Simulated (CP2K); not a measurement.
# GaBH4S2O (SMILES OBS[S][GaH2]): a first try and a second

Aim: a single-point energy of GaBH4S2O at GFN2-xTB.

The results are computed with CP2K 2026.2.

1 further run of the same task is left out (set aside as unsound or not needed).

**1. The system as given**

The species is GaBH4S2O (9 atoms), meant as a singlet with charge 0. SMILES: `OBS[S][GaH2]`. The shape comes from GFN2-xTB, which is rough for such elements, and wasn't checked as a minimum. This is one conformer, not always the lowest.

Bond lengths: O1–B2 1.306 Å, B2–S3 1.840 Å, S3–S4 2.138 Å, S4–Ga5 2.245 Å, O1–H6 0.970 Å, B2–H7 1.165 Å, Ga5–H8 1.547 Å, Ga5–H9 1.557 Å. Angles: O1–B2–S3 122.2°, B2–S3–S4 101.3°, S3–S4–Ga5 69.7°, O1–B2–H7 121.4°, S3–B2–H7 116.4°, B2–O1–H6 119.1°, S4–Ga5–H8 121.4°, S4–Ga5–H9 117.3°, H8–Ga5–H9 121.2°.

**2. The input as first written**

Input file molecule.pdb:

```
HETATM    1 O    MOL A   1       1.072   1.568  -0.257  1.00  0.00           O
HETATM    2 B    MOL A   1       1.527   0.344  -0.241  1.00  0.00           B
HETATM    3 S    MOL A   1       0.527  -1.081  -0.837  1.00  0.00           S
HETATM    4 S    MOL A   1      -1.245  -0.096  -1.517  1.00  0.00           S
HETATM    5 Ga   MOL A   1      -1.484  -0.741   0.620  1.00  0.00          GA
HETATM    6 H    MOL A   1       0.204   1.744  -0.652  1.00  0.00           H
HETATM    7 H    MOL A   1       2.585   0.095   0.177  1.00  0.00           H
HETATM    8 H    MOL A   1      -2.055  -2.132   0.983  1.00  0.00           H
HETATM    9 H    MOL A   1      -1.131   0.300   1.723  1.00  0.00           H
END
```

Input file qs.inp:

```
&GLOBAL
  PROJECT qs
  RUN_TYPE ENERGY
  PRINT_LEVEL MEDIUM
&END

&FORCE_EVAL
  METHOD QUICKSTEP
  &DFT
    &QS
      METHOD XTB
      EPS_DEFAULT 1.0E-10
      &XTB
        GFN_TYPE TBLITE
        &TBLITE
          METHOD GFN2
        &END
        CHECK_ATOMIC_CHARGES F
      &END
    &END
    &POISSON
      PERIODIC NONE
      POISSON_SOLVER ANALYTIC
    &END
    &SCF
      GUESS ATOMIC
      EPS_SCF 1.0E-07
      MAX_SCF 150
      ADDED_MOS 8
      &DIAGONALIZATION
        ALGORITHM STANDARD
      &END
      &MIXING
        METHOD DIRECT_P_MIXING
        ALPHA 0.4
      &END
      &SMEAR ON
        METHOD FERMI_DIRAC
        ELECTRONIC_TEMPERATURE [K] 300
      &END
    &END
    # extra output
    &PRINT
      &MOMENTS
        PERIODIC F
        REFERENCE COM
        MAX_MOMENT 1
      &END
      &MO ON
        ENERGIES T
        OCCUPATION_NUMBERS T
        NDIGITS 6
        &EACH
          QS_SCF 0
        &END
        ADD_LAST NUMERIC
      &END
      &HIRSHFELD OFF
      &END
    &END
  &END
  &SUBSYS
    # box in angstrom
    &CELL
      ABC 20.6 19.9 19.2
      PERIODIC NONE
    &END
    &TOPOLOGY
      COORD_FILE_NAME molecule.pdb
      COORD_FILE_FORMAT PDB
      CONN_FILE_FORMAT OFF
      &CENTER_COORDINATES
      &END
    &END
  &END
&END
```

Started as:

```bash
$ OMP_NUM_THREADS=1 cp2k.psmp qs.inp > qs.out
```

Standard output:

```text
Possible matches for unknown keyword

 GUESS

   subsection GCE in section %__ROOT__%FORCE_EVAL%DFT%SCF score:  107
   subsection GCE in section %__ROOT__%FORCE_EVAL%DFT%XAS%SCF score:  107
   keyword SCF_GUESS in section %__ROOT__%FORCE_EVAL%DFT%SCF score:  106
   enum EHT in section %__ROOT__%FORCE_EVAL%DFT%SCF for keyword SCF_GUESS score:  106
   subsection SMEAR in section %__ROOT__%FORCE_EVAL%DFT%SCF score:  106

 *******************************************************************************
 *   ___                                                                       *
 *  /   \                                                                      *
 * [ABORT]                                                                     *
 *  \___/              found an unknown keyword GUESS in section SCF           *
 *    |                                                                        *
 *  O/|                                                                        *
 * /| |                                                                        *
 * / \                                               input/input_parsing.F:253 *
 *******************************************************************************

 ===== Routine Calling Stack =====

            5 section_vals_parse
            4 section_vals_parse
            3 section_vals_parse
            2 section_vals_parse
            1 read_input
```

It took 1.3 s on 1 thread of AMD EPYC 7R43 (Zen 3), shared host; peak memory 0.16 GiB.

**3. Reading the log**

The program refused the input.

The log says `\___/              found an unknown keyword GUESS in section SCF`. The fault: the input text is malformed or holds a word that the program doesn't know.

**4. Try two**

molecule.pdb is that of step 2.

Input file gas.inp:

```
&FORCE_EVAL
  METHOD QUICKSTEP
  &DFT
    CHARGE 0
    MULTIPLICITY 1
    &QS
      METHOD XTB
      EPS_DEFAULT 1.0E-10
      &XTB
        GFN_TYPE TBLITE
        &TBLITE
          METHOD GFN2
        &END TBLITE
        CHECK_ATOMIC_CHARGES F
      &END XTB
    &END QS
    ! no periodic images
    &POISSON
      PERIODIC NONE
      POISSON_SOLVER ANALYTIC
    &END POISSON
    ! SCF settings
    &SCF
      SCF_GUESS ATOMIC
      EPS_SCF 1.0E-07
      MAX_SCF 150
      ADDED_MOS 8
      &DIAGONALIZATION
        ALGORITHM STANDARD
      &END DIAGONALIZATION
      &MIXING
        METHOD DIRECT_P_MIXING
        ALPHA 0.4
      &END MIXING
      &SMEAR ON
        METHOD FERMI_DIRAC
        ELECTRONIC_TEMPERATURE [K] 300
      &END SMEAR
    &END SCF
    &PRINT
      &MOMENTS
        PERIODIC F
        REFERENCE COM
        MAX_MOMENT 1
      &END MOMENTS
      &MO ON
        ENERGIES T
        OCCUPATION_NUMBERS T
        NDIGITS 6
        &EACH
          QS_SCF 0
        &END EACH
        ADD_LAST NUMERIC
      &END MO
      &HIRSHFELD OFF
      &END HIRSHFELD
    &END PRINT
  &END DFT
  &SUBSYS
    &CELL
      ABC [angstrom] 20.6 19.9 19.2
      PERIODIC NONE
    &END CELL
    &TOPOLOGY
      COORD_FILE_NAME molecule.pdb
      COORD_FILE_FORMAT PDB
      CONN_FILE_FORMAT OFF
      &CENTER_COORDINATES
      &END CENTER_COORDINATES
    &END TOPOLOGY
  &END SUBSYS
&END FORCE_EVAL

&GLOBAL
  PROJECT gas
  RUN_TYPE ENERGY
  PRINT_LEVEL MEDIUM
&END GLOBAL
```

Started as:

```bash
$ OMP_NUM_THREADS=1 cp2k.psmp gas.inp > gas.out
```

Standard output:

```text
CP2K| version string:                                       CP2K version 2026.2
[...]
 GLOBAL| Method name                                                        CP2K
[...]
 GLOBAL| Run type                                                         ENERGY
[...]
                             - Atoms:                                          9
[...]
                             - Spherical basis functions:                     39
[...]
 Number of electrons:                                                         28
[...]
  *** SCF run converged in    17 steps ***
[...]
  Fermi energy:                                                -0.32590023280454
[...]
 TB_DIPOLE| Moment [Debye]          1.02585161       1.10862004       0.53409798
 TB_DIPOLE| Derivative [a.u.]       0.00000000       0.00000000       0.00000000
[...]
 ENERGY| Total FORCE_EVAL ( QS ) energy [hartree]            -15.121375863673252
[...]
```

It took 1.3 s on 1 thread of AMD EPYC 7R43 (Zen 3), shared host; peak memory 0.18 GiB.

**5. Outcome**

At GFN2-xTB:

| quantity | value |
| --- | --- |
| total energy | -15.12138 Eh |
| dipole moment (from atomic charges alone) | 1.60 D |
| HOMO energy | -10.98 eV |
| LUMO energy | -7.97 eV |
| HOMO–LUMO gap | 3.01 eV |

What this shows: The dipole comes from point charges on the atoms alone, without atomic dipoles, so it is partial.
